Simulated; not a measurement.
# CH10O2Si3: molecular dynamics, part 2 of 3

Aim: follow the molecule's vibrations and see whether its bonds hold. The start is relaxed first. Runs: 100 steps of 0.25 fs under a Nosé-Hoover thermostat at 100 K; 100 steps of 1 fs at constant energy, with velocities drawn for 300 K; 100 steps of 0.5 fs at constant energy, with velocities drawn for 500 K. SMILES of the start: C[SiH](O[SiH3])O[SiH3].

RKS BHLYP/6-31G. The steps go on from the part before.

### 7 Snapshots as a file

Positions (Å) and forces (eV/Å):

```xyz
16
time_fs=4.2 T=58 dE=0.0759
Si   -0.036    0.063    0.331   -0.245    0.329   -0.944
H     0.237    0.507    1.695    0.127    0.197    0.511
O     1.377   -0.486   -0.346    0.422   -0.068   -0.097
Si    2.732   -1.244   -0.987   -0.322   -0.083    0.121
H     2.307   -2.294   -1.952    0.002   -0.043   -0.053
H     3.592   -0.263   -1.679    0.114    0.223   -0.145
H     3.523   -1.875    0.098    0.079   -0.088    0.135
C    -0.746    1.460   -0.776   -0.151   -1.099    0.970
H    -1.677    1.768   -0.308    0.014    0.338   -0.105
H    -0.041    2.272   -0.826    0.025    0.277   -0.192
H    -0.986    1.060   -1.751    0.154    0.106   -0.220
O    -1.122   -1.194    0.427   -0.436   -0.147    0.058
Si   -2.088   -2.563    0.519   -0.262   -0.121    0.071
H    -2.084   -3.119    1.920   -0.079    0.214   -0.186
H    -3.521   -2.281    0.079    0.555    0.013    0.205
H    -1.525   -3.621   -0.360    0.005   -0.047   -0.127
16
time_fs=8.2 T=48 dE=0.0944
Si   -0.036    0.064    0.332   -0.200    0.684   -0.369
H     0.224    0.525    1.740   -0.007   -0.034   -0.268
O     1.375   -0.488   -0.339    0.537   -0.021   -0.116
Si    2.726   -1.244   -0.987    0.022   -0.033    0.082
H     2.288   -2.296   -1.950    0.043    0.019   -0.007
H     3.605   -0.257   -1.691   -0.137   -0.024    0.035
H     3.528   -1.879    0.105   -0.050    0.010   -0.046
C    -0.747    1.474   -0.788    0.157   -0.696    0.802
H    -1.677    1.774   -0.305    0.095    0.299   -0.226
H    -0.044    2.318   -0.839   -0.433   -0.418   -0.100
H    -0.989    1.083   -1.779    0.232    0.214    0.199
O    -1.102   -1.210    0.425   -0.561   -0.012    0.064
Si   -2.093   -2.561    0.520    0.565   -0.401   -0.117
H    -2.071   -3.131    1.896   -0.097    0.140    0.119
H    -3.490   -2.301    0.098   -0.100    0.223    0.009
H    -1.529   -3.624   -0.368   -0.066    0.049   -0.059
16
time_fs=12.5 T=45 dE=0.0995
Si   -0.037    0.069    0.331   -0.261    0.553   -0.188
H     0.211    0.540    1.751   -0.027   -0.104   -0.474
O     1.377   -0.491   -0.332    0.302    0.175   -0.021
Si    2.719   -1.244   -0.986    0.253   -0.087    0.002
H     2.275   -2.296   -1.950    0.060    0.037    0.010
H     3.598   -0.253   -1.699   -0.200   -0.115    0.100
H     3.527   -1.882    0.106   -0.079    0.045   -0.117
C    -0.746    1.478   -0.789   -0.215   -0.765    0.793
H    -1.669    1.827   -0.334   -0.144    0.010   -0.075
H    -0.093    2.324   -0.867    0.512    0.254    0.091
H    -0.961    1.133   -1.790   -0.041   -0.226   -0.118
O    -1.086   -1.227    0.424   -0.414    0.308    0.042
Si   -2.095   -2.562    0.520    0.905   -0.449   -0.206
H    -2.073   -3.120    1.890   -0.077    0.023    0.269
H    -3.474   -2.285    0.119   -0.469    0.292   -0.114
H    -1.543   -3.619   -0.387   -0.105    0.049    0.007
16
time_fs=16.8 T=49 dE=0.0937
Si   -0.039    0.077    0.328   -0.375   -0.130   -0.835
H     0.196    0.543    1.698    0.125    0.156    0.378
O     1.383   -0.492   -0.325   -0.105    0.415    0.117
Si    2.714   -1.245   -0.985    0.029   -0.248   -0.038
H     2.271   -2.291   -1.948    0.022   -0.043   -0.045
H     3.563   -0.262   -1.695    0.096    0.158   -0.101
H     3.515   -1.881    0.092    0.090   -0.071    0.078
C    -0.748    1.472   -0.780    0.110    0.393   -0.115
H    -1.677    1.880   -0.379    0.009   -0.303    0.025
H    -0.082    2.342   -0.879    0.096   -0.498    0.307
H    -0.934    1.152   -1.806   -0.053   -0.261    0.252
O    -1.074   -1.240    0.423   -0.185    0.552    0.012
Si   -2.092   -2.566    0.519   -0.176   -0.071    0.026
H    -2.088   -3.103    1.921   -0.046    0.065   -0.149
H    -3.517   -2.225    0.126    0.419   -0.003    0.117
H    -1.575   -3.609   -0.406   -0.058   -0.109   -0.029
16
time_fs=20.8 T=62 dE=0.0694
Si   -0.043    0.085    0.321   -0.326   -0.479   -0.391
H     0.198    0.566    1.691    0.098    0.092    0.294
O     1.388   -0.489   -0.317   -0.302    0.510    0.122
Si    2.709   -1.247   -0.985    0.113   -0.214   -0.105
H     2.271   -2.292   -1.953    0.000   -0.038   -0.025
H     3.540   -0.251   -1.703    0.120    0.102   -0.070
H     3.515   -1.888    0.087    0.092   -0.048    0.057
C    -0.749    1.471   -0.771    0.100    0.072   -0.318
H    -1.688    1.889   -0.415    0.029   -0.226    0.196
H    -0.046    2.302   -0.848    0.072   -0.162    0.164
H    -0.917    1.129   -1.792    0.003   -0.152    0.110
O    -1.065   -1.248    0.422   -0.043    0.589   -0.025
Si   -2.089   -2.569    0.518   -0.361    0.222    0.109
H    -2.109   -3.078    1.933    0.021   -0.027   -0.227
H    -3.506   -2.166    0.147    0.415   -0.123    0.076
H    -1.614   -3.614   -0.428   -0.032   -0.117    0.034
16
time_fs=25.0 T=51 dE=0.0916
Si   -0.050    0.090    0.312   -0.090   -0.482    0.831
H     0.215    0.600    1.720   -0.082   -0.207   -0.470
O     1.390   -0.481   -0.308   -0.172    0.402   -0.046
Si    2.705   -1.250   -0.985    0.369    0.019   -0.148
H     2.272   -2.297   -1.962   -0.008    0.038    0.055
H     3.532   -0.227   -1.720   -0.078   -0.214    0.143
H     3.528   -1.902    0.088   -0.060    0.086   -0.131
C    -0.748    1.469   -0.766    0.142   -0.665   -0.026
H    -1.694    1.864   -0.423    0.019    0.062    0.220
H     0.007    2.240   -0.789   -0.005    0.377   -0.142
H    -0.899    1.081   -1.765    0.033    0.084   -0.255
O    -1.056   -1.250    0.421   -0.061    0.370   -0.052
Si   -2.088   -2.572    0.518    0.400    0.280   -0.088
H    -2.127   -3.059    1.915    0.091   -0.229    0.147
H    -3.442   -2.118    0.178   -0.486    0.055   -0.194
H    -1.661   -3.637   -0.444   -0.011    0.025    0.156
```

On run 1: Against a set 100 K the second half averages 55 K with a spread of 8 K; 5 meV/atom has gone into potential energy, and a thermostat that acts over some 100 fs has not made it up in 25 fs. The conserved energy strays from its start by at most 0.01 meV/atom, 0.1 % of the mean kinetic energy, so a step of 0.25 fs is short enough over this time. The bonds all hold.

### 8 Run 2

100 steps of 1 fs at constant energy, with velocities drawn for 300 K, from the relaxed start.

File input.yaml:

```yaml
crystal:
  periodic: [false, false, false]
  atoms:
    - { symbol: Si, position_ang: [-0.038261, 0.06365, 0.324714] }
    - { symbol: H, position_ang: [0.267807, 0.513444, 1.710989] }
    - { symbol: O, position_ang: [1.384117, -0.483456, -0.355328] }
    - { symbol: Si, position_ang: [2.737449, -1.244252, -0.986431] }
    - { symbol: H, position_ang: [2.328638, -2.2972, -1.961451] }
    - { symbol: H, position_ang: [3.590733, -0.240327, -1.68436] }
    - { symbol: H, position_ang: [3.527302, -1.882089, 0.107376] }
    - { symbol: C, position_ang: [-0.746555, 1.431722, -0.751169] }
    - { symbol: H, position_ang: [-1.672498, 1.812938, -0.329426] }
    - { symbol: H, position_ang: [-0.041343, 2.253483, -0.840309] }
    - { symbol: H, position_ang: [-0.956819, 1.053365, -1.747914] }
    - { symbol: O, position_ang: [-1.148169, -1.178179, 0.429926] }
    - { symbol: Si, position_ang: [-2.084457, -2.565189, 0.519012] }
    - { symbol: H, position_ang: [-2.110146, -3.076073, 1.920827] }
    - { symbol: H, position_ang: [-3.478025, -2.255469, 0.088195] }
    - { symbol: H, position_ang: [-1.521771, -3.624068, -0.369252] }
basis:
  gaussian: { orbitals: "6-31G" }
hamiltonian:
  xc: { name: BHLYP }
md:
  timestep: 1.0
  n_steps: 100
  ensemble: nve
  temperature: 300.0
  initial_velocities: maxwell_boltzmann
  seed: 752101
```

On the command line:

```sh
$ dft run input.yaml --threads 1 --pin off --max-ram 2048MiB --backend cpu --events-out ev --progress --plain --runs-dir out
```

Log, shortened:

```text
Warning: RAYON_NUM_THREADS=1 ignored (pool sized by the plan → 1); use --threads N
[...]
Functional definition: BHLYP
[...]
1101 factors; integrals over basis functions are off by at most 1.6e-4 eV
[...]
mean field -28921.82071015 eV, -1062.8573071839 hartree, gradient 3.0e-5 eV, S^2 0.000000; 0 other end points of the search recorded, 0 dependent functions left out
[...]
md step    36: t =    36.00 fs  T =   168.4 K  F+E_penalty+E_count = -28921.57928575 eV  E_kin = 0.304817 eV  conserved = -28921.27446898 eV  (31 SCF iters)
[...]
md step    47: t =    47.00 fs  T =   151.3 K  F+E_penalty+E_count = -28921.54563487 eV  E_kin = 0.273752 eV  conserved = -28921.27188316 eV  (31 SCF iters)
md step    48: t =    48.00 fs  T =   124.4 K  F+E_penalty+E_count = -28921.49441392 eV  E_kin = 0.225190 eV  conserved = -28921.26922439 eV  (31 SCF iters)
```

### 9 The output, continued: dynamics from the start

The log, continued, shortened:

```text
md step    49: t =    49.00 fs  T =   122.1 K  F+E_penalty+E_count = -28921.49042566 eV  E_kin = 0.220904 eV  conserved = -28921.26952208 eV  (31 SCF iters)
[...]
md step    62: t =    62.00 fs  T =   126.1 K  F+E_penalty+E_count = -28921.49876350 eV  E_kin = 0.228107 eV  conserved = -28921.27065634 eV  (31 SCF iters)
[...]
Atom 12 at    -1.843949    -2.582541     0.500324 Å, force     0.784619    -0.029626     1.034469 eV/Å
Atom 13 at    -2.156049    -3.078189     1.924646 Å, force     0.230858     0.424250    -0.642370 eV/Å
Atom 14 at    -3.036770    -2.662873    -0.279715 Å, force    -1.090418    -0.116515    -0.653810 eV/Å
Atom 15 at    -0.790622    -3.440367    -0.085042 Å, force     0.100487    -0.351847    -0.038018 eV/Å
Dipole moment:     0.156637    -0.107094     0.038384 e Å
```

It took 13 min on 1 thread of Arm Neoverse V1, shared host; peak memory 0.22 GiB.

### 10 What the atoms did

One step in 6; energies are changes from step 0:

| time (fs) | T (K) | potential energy change (meV/atom) | total energy change (meV/atom) |
| --- | --- | --- | --- |
| 0.0 | 300 | 0.0 | 0.00 |
| 6.0 | 180 | 13.9 | 0.29 |
| 12.0 | 126 | 20.2 | 0.55 |
| 18.0 | 125 | 20.4 | 0.60 |
| 24.0 | 185 | 13.2 | 0.27 |
| 30.0 | 179 | 13.8 | 0.11 |
| 36.0 | 168 | 15.1 | 0.21 |
| 42.0 | 117 | 21.2 | 0.50 |
| 48.0 | 124 | 20.4 | 0.54 |
| 54.0 | 120 | 20.8 | 0.37 |
| 60.0 | 175 | 14.3 | 0.13 |
| 66.0 | 194 | 12.1 | 0.20 |
| 72.0 | 169 | 15.2 | 0.36 |
| 78.0 | 75 | 26.0 | 0.60 |
| 84.0 | 142 | 18.3 | 0.42 |
| 90.0 | 183 | 13.5 | 0.25 |
| 96.0 | 194 | 12.1 | 0.15 |
| 100.0 | 115 | 21.4 | 0.55 |

time (fs), T (K) and a bar:
```
      0.0        300 ##############################
      4.0        169 #############
      9.0        171 #############
     13.0        151 ##########
     17.0        150 ##########
     22.0        207 ##################
     26.0        133 ########
     30.0        179 ##############
     35.0        141 #########
     39.0        145 #########
     43.0        147 ##########
     48.0        124 #######
     52.0        162 ############
     57.0        111 #####
     61.0        158 ###########
     65.0        156 ###########
     70.0        173 #############
     74.0        175 #############
     78.0         75 
     83.0        165 ############
     87.0        157 ###########
     91.0        168 ############
     96.0        194 ################
    100.0        115 #####
```

### 11 Frames from the trajectory

Positions (Å) and forces (eV/Å):

```xyz
16
time_fs=17.0 T=150 dE=0.2784
Si   -0.050    0.116    0.341    0.014   -1.302   -0.348
H     0.374    0.537    1.720   -0.197   -0.079   -0.200
O     1.292   -0.501   -0.471    0.248    0.166    0.456
Si    2.712   -1.259   -0.952    0.156   -0.311   -0.691
H     2.363   -2.318   -2.022    0.257    0.559    0.632
H     3.617   -0.207   -1.576   -0.243   -0.390    0.211
H     3.481   -1.941    0.179   -0.414    0.287   -0.326
C    -0.672    1.504   -0.743    0.865    0.353   -1.383
H    -1.584    1.967   -0.485   -1.057    0.354    0.730
H     0.069    2.311   -0.854   -0.079   -0.410    0.423
H    -0.815    1.163   -1.775    0.082   -0.340    0.351
O    -1.122   -1.201    0.452   -0.040    0.576    0.467
Si   -2.059   -2.615    0.527   -0.199    0.792   -1.539
H    -2.199   -3.181    1.860    0.042   -0.100    0.719
H    -3.467   -2.297   -0.022    0.745   -0.203    0.329
H    -1.395   -3.624   -0.369   -0.181    0.047    0.166
16
time_fs=33.0 T=111 dE=0.3505
Si   -0.065    0.079    0.317   -0.146    0.934   -0.004
H     0.259    0.523    1.723    0.173   -0.125   -0.342
O     1.245   -0.497   -0.528    0.400   -0.058   -0.141
Si    2.675   -1.263   -0.937    0.585   -0.753    0.017
H     2.480   -2.384   -2.007    0.051    0.859    0.731
H     3.708   -0.258   -1.442   -0.463   -0.412    0.166
H     3.163   -1.899    0.371    0.039    0.155   -0.670
C    -0.620    1.572   -0.751   -1.349   -0.732    1.180
H    -1.580    2.005   -0.355    1.088   -0.314   -0.619
H     0.171    2.298   -0.710    0.187    0.383   -0.021
H    -0.742    1.222   -1.766   -0.146    0.144   -0.184
O    -1.128   -1.177    0.524   -0.420   -0.369   -0.517
Si   -2.004   -2.619    0.504   -0.849    0.477   -0.709
H    -2.083   -2.991    1.898   -0.177   -0.444    0.823
H    -3.442   -2.374   -0.042    0.990   -0.133    0.275
H    -1.387   -3.756   -0.270    0.039    0.387    0.017
16
time_fs=50.0 T=142 dE=0.2918
Si   -0.083    0.076    0.269    0.444   -0.090    0.796
H     0.481    0.468    1.610   -0.317   -0.040   -0.107
O     1.230   -0.490   -0.588   -0.024   -0.142    0.088
Si    2.656   -1.283   -0.897    0.879   -0.884   -0.834
H     2.399   -2.314   -2.030    0.236    0.609    0.731
H     3.705   -0.287   -1.367   -0.357   -0.319    0.160
H     3.225   -2.024    0.317   -0.348    0.329   -0.425
C    -0.621    1.571   -0.695    0.672   -0.503    0.132
H    -1.482    2.037   -0.283   -0.776    0.433    0.039
H     0.238    2.224   -0.554   -0.145    0.258   -0.354
H    -0.729    1.313   -1.741   -0.145    0.245   -0.018
O    -1.176   -1.153    0.538    0.349    0.984    0.003
Si   -1.956   -2.610    0.517   -0.962   -0.626   -1.283
H    -2.165   -3.167    1.855   -0.016   -0.086    0.487
H    -3.327   -2.424   -0.173    0.744   -0.173    0.415
H    -1.110   -3.550   -0.302   -0.236    0.005    0.171
16
time_fs=67.0 T=214 dE=0.1579
Si   -0.059    0.091    0.270   -0.034    0.462    0.321
H     0.386    0.453    1.648    0.207   -0.011   -0.074
O     1.220   -0.507   -0.632    0.100   -0.230    0.325
Si    2.673   -1.325   -0.891   -0.088   -0.125   -0.179
H     2.474   -2.308   -2.006    0.083    0.107    0.142
H     3.705   -0.320   -1.272    0.062   -0.070    0.011
H     3.113   -2.068    0.343   -0.068    0.131   -0.155
C    -0.664    1.607   -0.648    0.030    0.761   -1.176
H    -1.554    2.059   -0.247   -0.358   -0.095    0.452
H     0.084    2.424   -0.681   -0.129   -0.725    0.198
H    -0.903    1.392   -1.703    0.219   -0.170    0.477
O    -1.233   -1.072    0.537   -0.301   -0.776   -0.255
Si   -1.928   -2.636    0.507    0.187    0.513    0.105
H    -2.148   -3.171    1.899    0.059    0.232   -0.247
H    -3.233   -2.577   -0.216    0.055   -0.001    0.059
H    -1.006   -3.568   -0.209   -0.023   -0.003   -0.003
16
time_fs=83.0 T=165 dE=0.2480
Si   -0.043    0.124    0.292   -0.499   -0.767   -0.904
H     0.549    0.409    1.623   -0.111    0.125    0.121
O     1.218   -0.552   -0.632   -0.166    0.189    0.052
Si    2.684   -1.362   -0.899   -0.412    0.216    0.859
H     2.625   -2.338   -1.987   -0.230   -0.282   -0.408
H     3.798   -0.437   -1.176    0.128    0.339   -0.116
H     2.985   -2.060    0.382    0.164   -0.177    0.010
C    -0.751    1.636   -0.632   -0.965   -0.312    1.381
H    -1.654    2.014   -0.094    0.855   -0.272   -0.375
H    -0.020    2.412   -0.683    0.442    0.542    0.030
H    -1.063    1.405   -1.628   -0.070   -0.383   -0.549
O    -1.288   -1.041    0.499    0.886    0.427   -0.457
Si   -1.888   -2.630    0.489    0.267    0.368    1.356
H    -2.088   -2.952    1.968   -0.005   -0.120   -0.615
H    -3.168   -2.705   -0.210   -0.480    0.061   -0.301
H    -0.974   -3.637   -0.112    0.194    0.046   -0.083
16
time_fs=100.0 T=115 dE=0.3431
Si   -0.048    0.122    0.264    0.315    0.031    0.024
H     0.478    0.472    1.603    0.131   -0.070    0.275
O     1.206   -0.581   -0.611    0.203    0.099    0.380
Si    2.673   -1.394   -0.876   -0.863    0.905    0.265
H     2.463   -2.231   -2.009   -0.079   -0.855   -1.089
H     3.686   -0.392   -1.177    0.562    0.406   -0.082
H     3.113   -2.226    0.242    0.076   -0.244    0.600
C    -0.828    1.610   -0.552    1.463   -0.913   -1.012
H    -1.649    1.911    0.044   -0.702    0.594    0.396
H    -0.061    2.383   -0.691   -0.674   -0.053   -0.041
H    -1.175    1.218   -1.514   -0.062    0.613    0.114
O    -1.260   -1.005    0.408   -0.396   -0.440    0.470
Si   -1.844   -2.583    0.500    0.785   -0.030    1.034
H    -2.156   -3.078    1.925    0.231    0.424   -0.642
H    -3.037   -2.663   -0.280   -1.090   -0.117   -0.654
H    -0.791   -3.440   -0.085    0.101   -0.352   -0.038
```

Reading of run 2. The temperature starts at 300 K and averages 151 K in the second half, where it ranges from 75 to 214 K; a mean near half the start is what vibrations about a minimum give, since they share energy equally between motion and strain. The total energy strays from its start by at most 0.60 meV/atom, 3.3 % of the mean kinetic energy, fair for a step of 1 fs. The bonding pattern survives the run.

### 12 Run 3

100 steps of 0.5 fs at constant energy, with velocities drawn for 500 K, starting from the last frame of an earlier run, with new velocities. H is given a mass of 2.014 u.

File input.yaml:

```yaml
crystal:
  periodic: [false, false, false]
  atoms:
    - { symbol: Si, position_ang: [-0.047935, 0.121686, 0.264209] }
    - { symbol: H, position_ang: [0.478472, 0.472021, 1.603156] }
    - { symbol: O, position_ang: [1.205533, -0.580514, -0.611168] }
    - { symbol: Si, position_ang: [2.673154, -1.393694, -0.875975] }
    - { symbol: H, position_ang: [2.463128, -2.231082, -2.008594] }
    - { symbol: H, position_ang: [3.685961, -0.391503, -1.177342] }
    - { symbol: H, position_ang: [3.1127, -2.225728, 0.242022] }
    - { symbol: C, position_ang: [-0.827715, 1.60964, -0.551609] }
    - { symbol: H, position_ang: [-1.649086, 1.911105, 0.043935] }
    - { symbol: H, position_ang: [-0.061013, 2.382672, -0.690726] }
    - { symbol: H, position_ang: [-1.174542, 1.21852, -1.514111] }
    - { symbol: O, position_ang: [-1.260117, -1.004656, 0.407761] }
    - { symbol: Si, position_ang: [-1.843949, -2.582541, 0.500324] }
    - { symbol: H, position_ang: [-2.156049, -3.078189, 1.924646] }
    - { symbol: H, position_ang: [-3.03677, -2.662873, -0.279715] }
    - { symbol: H, position_ang: [-0.790622, -3.440367, -0.085042] }
basis:
  gaussian: { orbitals: "6-31G" }
hamiltonian:
  xc: { name: BHLYP }
md:
  timestep: 0.5
  n_steps: 100
  ensemble: nve
  temperature: 500.0
  initial_velocities: maxwell_boltzmann
  seed: 461530
  masses: [{ species: H, mass: 2.014 }]
```

On the command line:

```sh
$ dft run input.yaml --threads 1 --pin off --max-ram 2048MiB --backend cpu --events-out ev --progress --plain --runs-dir out
```

Log, shortened:

```text
Warning: RAYON_NUM_THREADS=1 ignored (pool sized by the plan → 1); use --threads N
[...]
Functional definition: BHLYP
[...]
1100 factors; integrals over basis functions are off by at most 1.7e-4 eV
[...]
mean field -28921.47760909 eV, -1062.8446984525 hartree, gradient 4.0e-5 eV, S^2 0.000000; 0 other end points of the search recorded, 0 dependent functions left out
[...]
md step    36: t =    18.00 fs  T =   403.0 K  F+E_penalty+E_count = -28921.30074811 eV  E_kin = 0.729240 eV  conserved = -28920.57150857 eV  (24 SCF iters)
[...]
md step    47: t =    23.50 fs  T =   326.4 K  F+E_penalty+E_count = -28921.16231822 eV  E_kin = 0.590709 eV  conserved = -28920.57160936 eV  (33 SCF iters)
md step    48: t =    24.00 fs  T =   309.7 K  F+E_penalty+E_count = -28921.13175064 eV  E_kin = 0.560365 eV  conserved = -28920.57138516 eV  (32 SCF iters)
```

### 13 The log goes on: dynamics from the last frame of an earlier run

The log, continued, shortened:

```text
md step    49: t =    24.50 fs  T =   296.8 K  F+E_penalty+E_count = -28921.10832178 eV  E_kin = 0.537140 eV  conserved = -28920.57118206 eV  (32 SCF iters)
[...]
md step    62: t =    31.00 fs  T =   413.5 K  F+E_penalty+E_count = -28921.32035335 eV  E_kin = 0.748279 eV  conserved = -28920.57207397 eV  (32 SCF iters)
[...]
Atom 12 at    -1.816626    -2.581157     0.448889 Å, force    -0.919029     0.997113    -1.610482 eV/Å
Atom 13 at    -2.535689    -3.160358     1.535013 Å, force    -0.495578    -0.279202     1.237108 eV/Å
Atom 14 at    -2.836004    -2.514620    -0.711024 Å, force     0.620636    -0.007349     0.527429 eV/Å
Atom 15 at    -0.708159    -3.412747     0.085290 Å, force     0.840181    -0.832567    -0.324211 eV/Å
Dipole moment:     0.055811    -0.094152    -0.017080 e Å
```

It took 14 min on 1 thread of Arm Neoverse V1, shared host; peak memory 0.21 GiB.

### 14 What the atoms did

One step in 4; energies are changes from step 0:

| time (fs) | T (K) | potential energy change (meV/atom) | total energy change (meV/atom) |
| --- | --- | --- | --- |
| 0.0 | 500 | 0.0 | 0.00 |
| 2.0 | 455 | 5.1 | 0.03 |
| 4.0 | 365 | 15.4 | 0.11 |
| 6.0 | 371 | 14.7 | 0.06 |
| 8.0 | 394 | 12.0 | 0.04 |
| 10.0 | 373 | 14.5 | 0.07 |
| 12.0 | 363 | 15.6 | 0.09 |
| 14.0 | 395 | 11.9 | 0.05 |
| 16.0 | 410 | 10.2 | 0.05 |
| 18.0 | 403 | 11.1 | 0.08 |
| 20.0 | 412 | 10.0 | 0.04 |
| 22.0 | 381 | 13.5 | 0.04 |
| 24.0 | 310 | 21.6 | 0.09 |
| 26.0 | 297 | 23.1 | 0.11 |
| 28.0 | 376 | 14.1 | 0.04 |
| 30.0 | 424 | 8.6 | 0.02 |
| 32.0 | 392 | 12.2 | 0.06 |
| 34.0 | 347 | 17.4 | 0.06 |
| 36.0 | 298 | 22.9 | 0.08 |
| 38.0 | 289 | 24.0 | 0.10 |
| 40.0 | 357 | 16.2 | 0.08 |
| 42.0 | 455 | 5.1 | 0.02 |
| 44.0 | 469 | 3.5 | 0.02 |
| 46.0 | 397 | 11.7 | 0.08 |
| 48.0 | 360 | 15.9 | 0.08 |
| 50.0 | 352 | 16.8 | 0.05 |

time (fs), T (K) and a bar:
```
      0.0        500 ##############################
      2.0        455 ########################
      4.5        357 ##########
      6.5        380 #############
      8.5        392 ###############
     11.0        362 ###########
     13.0        376 #############
     15.0        408 #################
     17.5        403 ################
     19.5        411 ##################
     21.5        395 ###############
     24.0        310 ###
     26.0        297 ##
     28.5        396 ################
     30.5        421 ###################
     32.5        381 #############
     35.0        322 #####
     37.0        285 
     39.0        314 ####
     41.5        434 #####################
     43.5        477 ###########################
     45.5        416 ##################
     48.0        360 ##########
     50.0        352 #########
```

(Continued in part 3 of 3.)
